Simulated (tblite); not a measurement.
# C2H5AlF2 (SMILES C[CH2][Al]([F])[F]): levels of theory compared

Wanted: a comparison of 4 runs (GFN2-xTB, GFN1-xTB, IPEA1-xTB) of C2H5AlF2. 

The results are computed with tblite 0.8.0.

4 further runs of the same task are left out: 4 set aside as unsound or not needed.

**1. Starting point**

The species is C2H5AlF2 (10 atoms), meant as a singlet with charge 0. SMILES: `C[CH2][Al]([F])[F]`. Geometry: a GFN2-xTB relaxation, a rough one for these elements and not checked as a minimum.

Bond lengths: C1–C2 1.531 Å, C2–Al3 1.992 Å, Al3–F4 1.651 Å, Al3–F5 1.651 Å, C1–H6 1.090 Å, C1–H7 1.088 Å, C1–H8 1.088 Å, C2–H9 1.094 Å, C2–H10 1.095 Å. Some angles: C1–C2–Al3 110.8°, C2–Al3–F4 121.0°, C2–Al3–F5 123.8°, F4–Al3–F5 115.2°, C1–C2–H9 110.3°, C1–C2–H10 109.9°, Al3–C2–H9 110.1°, Al3–C2–H10 110.1°, C2–C1–H6 110.7°, C2–C1–H7 110.8°.

**2. A calculation of the kind “dissociation” at GFN2-xTB (ALPB furane) (run 1)**

The input, geom.xyz:

```xyz
10
start geometry
C     -0.395350    -0.942170     0.810770
C      0.296420     0.395110     0.531420
Al     0.239520     0.829280    -1.411680
F     -0.375970    -0.243610    -2.504760
F      0.789410     2.248360    -2.051070
H     -0.335860    -1.193100     1.869520
H      0.069570    -1.744760     0.241570
H     -1.444800    -0.902120     0.525820
H     -0.176590     1.194860     1.109360
H      1.333650     0.358140     0.879060
```

The input, run.py:

```python
# GFN2-xTB bond snapping energies
import json
import numpy as np
from tblite.interface import Calculator
from tblite.interface import symbols_to_numbers

symbols = list(map(str, np.loadtxt("geom.xyz", skiprows=2, usecols=0, dtype=str, ndmin=1)))
numbers = np.array(symbols_to_numbers(symbols))
positions = np.loadtxt("geom.xyz", skiprows=2, usecols=(1, 2, 3), ndmin=2) / 0.52917721

def run(atoms, charge, uhf):
    xtb = Calculator("GFN2-xTB", numbers[atoms], positions[atoms], charge=charge, uhf=uhf)
    xtb.set("verbosity", 0)
    xtb.add("alpb-solvation", "furane")
    return xtb.singlepoint()

result = run(list(range(len(numbers))), 0, 0)
a, b = [0, 1, 2, 3, 5, 6, 7, 8, 9], [4]  # atoms on either side of the bond
channels = [[0, 1, 0, 1], [1, 0, -1, 0], [-1, 0, 1, 0]]  # charge and unpaired electrons of a, then of b
print(f"whole molecule: E = {result.get('energy'):.8f} Eh")
print("fragment a:", " ".join(symbols[i] for i in a), "  fragment b:", " ".join(symbols[i] for i in b))
de = []
for qa, na, qb, nb in channels:
    ea, eb = run(a, qa, na).get("energy"), run(b, qb, nb).get("energy")
    de.append(float(ea + eb - result.get("energy")))
    print(f"a({qa:+d}, {na}) + b({qb:+d}, {nb}): E(a) = {ea:.6f}, E(b) = {eb:.6f} Eh, snapping energy {de[-1] * 2625.4996:.3f} kJ/mol")
out = {k: np.asarray(result.get(k)).tolist() for k in ("energy", "gradient", "charges", "dipole", "orbital-energies", "orbital-occupations")}
out.update(symbols=symbols, positions=(positions * 0.529177210903).tolist(), snap=de)
json.dump(out, open("results.json", "w"))
```

The run is started by

```console
python run.py
```

Log:

```text
whole molecule: E = -17.53032267 Eh
fragment a: C C Al F H H H H H   fragment b: F
a(+0, 1) + b(+0, 1): E(a) = -12.650227, E(b) = -4.616889 Eh, snapping energy 691.049 kJ/mol
a(+1, 0) + b(-1, 0): E(a) = -12.273701, E(b) = -5.030547 Eh, snapping energy 593.558 kJ/mol
a(-1, 0) + b(+1, 0): E(a) = -12.863409, E(b) = -3.829282 Eh, snapping energy 2199.199 kJ/mol
```

It took 0.41 s on 1 thread of Intel Xeon at 2.50GHz (Skylake/Cascade Lake), shared host; peak memory 0.069 GiB.

**3. A calculation of the kind “dissociation” at GFN2-xTB (ALPB methanol) (run 2)**

The input, calc.py:

```python
import json
import numpy as np
from tblite.interface import Calculator

symbols = ["C", "C", "Al", "F", "F", "H", "H", "H", "H", "H"]
numbers = np.array([6, 6, 13, 9, 9, 1, 1, 1, 1, 1])
positions = np.array([
    [-0.395350, -0.942170, 0.810770],
    [0.296420, 0.395110, 0.531420],
    [0.239520, 0.829280, -1.411680],
    [-0.375970, -0.243610, -2.504760],
    [0.789410, 2.248360, -2.051070],
    [-0.335860, -1.193100, 1.869520],
    [0.069570, -1.744760, 0.241570],
    [-1.444800, -0.902120, 0.525820],
    [-0.176590, 1.194860, 1.109360],
    [1.333650, 0.358140, 0.879060],
]) / 0.5291772

def run(atoms, charge, uhf):
    xtb = Calculator("GFN2-xTB", numbers[atoms], positions[atoms], charge=charge, uhf=uhf)
    xtb.set("verbosity", 0)
    xtb.add("spin-polarization", 1.0)
    xtb.add("alpb-solvation", "methanol")
    return xtb.singlepoint()

sp = run(list(range(len(numbers))), 0, 0)
a, b = [0, 1, 2, 4, 5, 6, 7, 8, 9], [3]  # atoms on either side of the bond
channels = [[0, 1, 0, 1], [1, 0, -1, 0], [-1, 0, 1, 0]]  # charge and unpaired electrons of a, then of b
print(f"whole molecule: E = {sp.get('energy'):.8f} Eh")
print("fragment a:", " ".join(symbols[i] for i in a), "  fragment b:", " ".join(symbols[i] for i in b))
de = []
for qa, na, qb, nb in channels:
    ea, eb = run(a, qa, na).get("energy"), run(b, qb, nb).get("energy")
    de.append(float(ea + eb - sp.get("energy")))
    print(f"a({qa:+d}, {na}) + b({qb:+d}, {nb}): E(a) = {ea:.6f}, E(b) = {eb:.6f} Eh, snapping energy {de[-1] * 27.211386:.3f} eV")
out = {k: np.asarray(sp.get(k)).tolist() for k in ("energy", "gradient", "charges", "dipole", "orbital-energies", "orbital-occupations")}
out.update(symbols=symbols, positions=(positions * 0.529177210903).tolist(), snap=de)
json.dump(out, open("results.json", "w"))
```

The run is started by

```console
python calc.py
```

Log:

```text
whole molecule: E = -17.53121398 Eh
fragment a: C C Al F H H H H H   fragment b: F
a(+0, 1) + b(+0, 1): E(a) = -12.656532, E(b) = -4.630151 Eh, snapping energy 6.654 eV
a(+1, 0) + b(-1, 0): E(a) = -12.292624, E(b) = -5.041808 Eh, snapping energy 5.355 eV
a(-1, 0) + b(+1, 0): E(a) = -12.885639, E(b) = -3.840543 Eh, snapping energy 21.906 eV
```

Wall time 0.41 s (1 thread of Intel Xeon at 2.50GHz (Skylake/Cascade Lake), shared host); peak memory 0.069 GiB.

Run 3 isn't shown in full; the table further down has it.

**4. A calculation of the kind “dissociation” at IPEA1-xTB (run 4)**

The input, job.py:

```python
# IPEA1-xTB bond snapping energies
import json
import numpy as np
from tblite.interface import Calculator

symbols = ["C", "C", "Al", "F", "F", "H", "H", "H", "H", "H"]
numbers = np.array([6, 6, 13, 9, 9, 1, 1, 1, 1, 1])
positions = np.array([
    [-0.395350, -0.942170, 0.810770],
    [0.296420, 0.395110, 0.531420],
    [0.239520, 0.829280, -1.411680],
    [-0.375970, -0.243610, -2.504760],
    [0.789410, 2.248360, -2.051070],
    [-0.335860, -1.193100, 1.869520],
    [0.069570, -1.744760, 0.241570],
    [-1.444800, -0.902120, 0.525820],
    [-0.176590, 1.194860, 1.109360],
    [1.333650, 0.358140, 0.879060],
]) / 0.52917721  # angstrom to bohr

def run(atoms, charge, uhf):
    xtb = Calculator("IPEA1-xTB", numbers[atoms], positions[atoms], charge=charge, uhf=uhf)
    xtb.set("verbosity", 0)
    return xtb.singlepoint()

wfn = run(list(range(len(numbers))), 0, 0)
a, b = [1, 2, 3, 4, 8, 9], [0, 5, 6, 7]  # atoms on either side of the bond
channels = [[0, 1, 0, 1], [1, 0, -1, 0], [-1, 0, 1, 0]]  # charge and unpaired electrons of a, then of b
print(f"whole molecule: E = {wfn.get('energy'):.8f} Eh")
print("fragment a:", " ".join(symbols[i] for i in a), "  fragment b:", " ".join(symbols[i] for i in b))
de = []
for qa, na, qb, nb in channels:
    ea, eb = run(a, qa, na).get("energy"), run(b, qb, nb).get("energy")
    de.append(float(ea + eb - wfn.get("energy")))
    print(f"a({qa:+d}, {na}) + b({qb:+d}, {nb}): E(a) = {ea:.6f}, E(b) = {eb:.6f} Eh, snapping energy {de[-1] * 27.211386:.3f} eV")
out = {k: np.asarray(wfn.get(k)).tolist() for k in ("energy", "gradient", "charges", "dipole", "orbital-energies", "orbital-occupations")}
out.update(symbols=symbols, positions=(positions * 0.529177210903).tolist(), snap=de)
json.dump(out, open("results.json", "w"))
```

The run is started by

```console
python job.py
```

Log:

```text
whole molecule: E = -19.91332323 Eh
fragment a: C Al F F H H   fragment b: C H H H
a(+0, 1) + b(+0, 1): E(a) = -15.670472, E(b) = -3.955668 Eh, snapping energy 7.815 eV
a(+1, 0) + b(-1, 0): E(a) = -15.141868, E(b) = -4.153211 Eh, snapping energy 16.823 eV
a(-1, 0) + b(+1, 0): E(a) = -15.946179, E(b) = -3.411342 Eh, snapping energy 15.124 eV
```

Run time: 0.43 s. Hardware: 1 thread of Intel Xeon at 2.50GHz (Skylake/Cascade Lake), shared host; peak memory 0.069 GiB.

**5. The series**

| run | level | spin polarization | energy (Eh) | dipole moment (D) | HOMO energy (eV) | LUMO energy (eV) | wall time |
| --- | --- | --- | --- | --- | --- | --- | --- |
| 1 | GFN2-xTB (ALPB furane) | – | -17.530323 | 3.75 | -11.23 | -7.10 | 0.41 s |
| 2 | GFN2-xTB (ALPB methanol) | 1 | -17.531214 | 4.04 | -11.21 | -7.17 | 0.41 s |
| 3 | GFN1-xTB | 1 | -18.624803 | 4.39 | -12.44 | -7.85 | 0.35 s |
| 4 | IPEA1-xTB | – | -19.913323 | 4.36 | -12.28 | -6.88 | 0.43 s |

**6. What came out**

```
                       quantity         value
            run 4: total energy  -19.91332 Eh
           run 4: dipole moment        4.36 D
             run 4: HOMO energy     -12.28 eV
             run 4: LUMO energy      -6.88 eV
           run 4: HOMO–LUMO gap       5.40 eV
run 4: largest force on an atom    0.980 eV/Å
```

What this shows: The dipole moment (its size) runs from 3.75 D (GFN2-xTB) to 4.39 D (GFN1-xTB). The two ends differ in method and solvent. The HOMO–LUMO gap runs from 4.04 eV (GFN2-xTB) to 5.40 eV (IPEA1-xTB). Force-field and semi-empirical energies have zeros of their own, so their totals don't compare. All runs together took 1.6 s, the longest 0.43 s.
